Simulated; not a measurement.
C2H7NOSi, SMILES C=C(O)N[SiH3]: vertical energies of changing the electron count, run with an electronic-structure code through its Python package.

The script, `ip.py`:
```python
# -*- coding: utf-8 -*-
'''Vertical ionisation energy and electron affinity of C2H7NOSi.'''

import dft

BASIS_SET = 'def2-SVPD'
XC = 'r2scan0'


def total_energy(molecule, charge=0, unpaired=0):
    calc = (
        molecule.calculation()
        .basis(gaussian=BASIS_SET)
        .functional(XC)
        .scf(lower_state_search='standard')
    )
    if charge:
        calc = calc.charge(charge)
    if unpaired:
        calc = calc.spin('collinear', total=unpaired)
    report = calc.run(threads=1).report
    if report['published_state_doubts']:
        print('  doubts:', report['published_state_doubts'])
    return report['free_energy_ev']


def main():
    geometry = (
        dft.Crystal.molecule()
        .atom('C', (-1.6004, 0.5463, 0.4331))
        .atom('C', (-0.6471, -0.2247, 0.7471))
        .atom('O', (-0.8188, -0.9756, 1.8688))
        .atom('N', (0.6076, -0.4166, 0.0819))
        .atom('Si', (1.2528, 0.2563, -1.2951))
        .atom('H', (-2.5324, 0.6607, 1.0478))
        .atom('H', (-1.6058, 1.2196, -0.4575))
        .atom('H', (-0.256, -1.7775, 1.6961))
        .atom('H', (1.2652, -0.6903, 0.7761))
        .atom('H', (1.7611, 1.6029, -0.8783))
        .atom('H', (0.2468, 0.3469, -2.351))
        .atom('H', (2.4038, -0.6033, -1.6351))
    )

    # total-energy differences at one geometry
    parent = total_energy(geometry, 0, 0)
    cation = total_energy(geometry, 1, 1)
    print(f'E(N)   = {parent:.5f} eV')
    print(f'E(N-1) = {cation:.5f} eV  (1 unpaired)')
    print(f'vertical ionisation energy {cation - parent:.3f} eV')
    anion = total_energy(geometry, -1, 1)
    print(f'E(N+1) = {anion:.5f} eV  (1 unpaired)')
    print(f'vertical electron affinity {parent - anion:.3f} eV' + ('' if anion < parent else ' (unbound in this basis)'))
    print(f'fundamental gap IP - EA = {cation + anion - 2 * parent:.3f} eV')


if __name__ == '__main__':
    main()
```

What does it cost to change the electron count at this fixed geometry?

At this unrelaxed geometry removing an electron costs 8.43 eV and an added one is unbound in this basis (by 1.29 eV).

The run itself:

```console
$ python ip.py
E(N)   = -13590.80553 eV
E(N-1) = -13582.37842 eV  (1 unpaired)
vertical ionisation energy 8.427 eV
E(N+1) = -13589.51639 eV  (1 unpaired)
vertical electron affinity -1.289 eV (unbound in this basis)
fundamental gap IP - EA = 9.716 eV
```

Caveats:
- The settings weren't tested for convergence.
- The geometry is a force-field or estimated start, not a minimum of this method, and the basis set is short of its limit. All parts are taken at fixed geometry, without zero-point energy. At an unrelaxed start these energies can be a whole eV from those at the minimum, and a small affinity can change sign.
- A negative electron affinity means that the anion is unbound here; its size hangs on the basis and tends to about zero as the basis grows, and so does its part in any gap built on it.
- Timing: 48 s on 1 thread of Intel(R) Xeon(R) 6975P-C (Granite Rapids), on a shared host, peak memory 0.6 GiB.
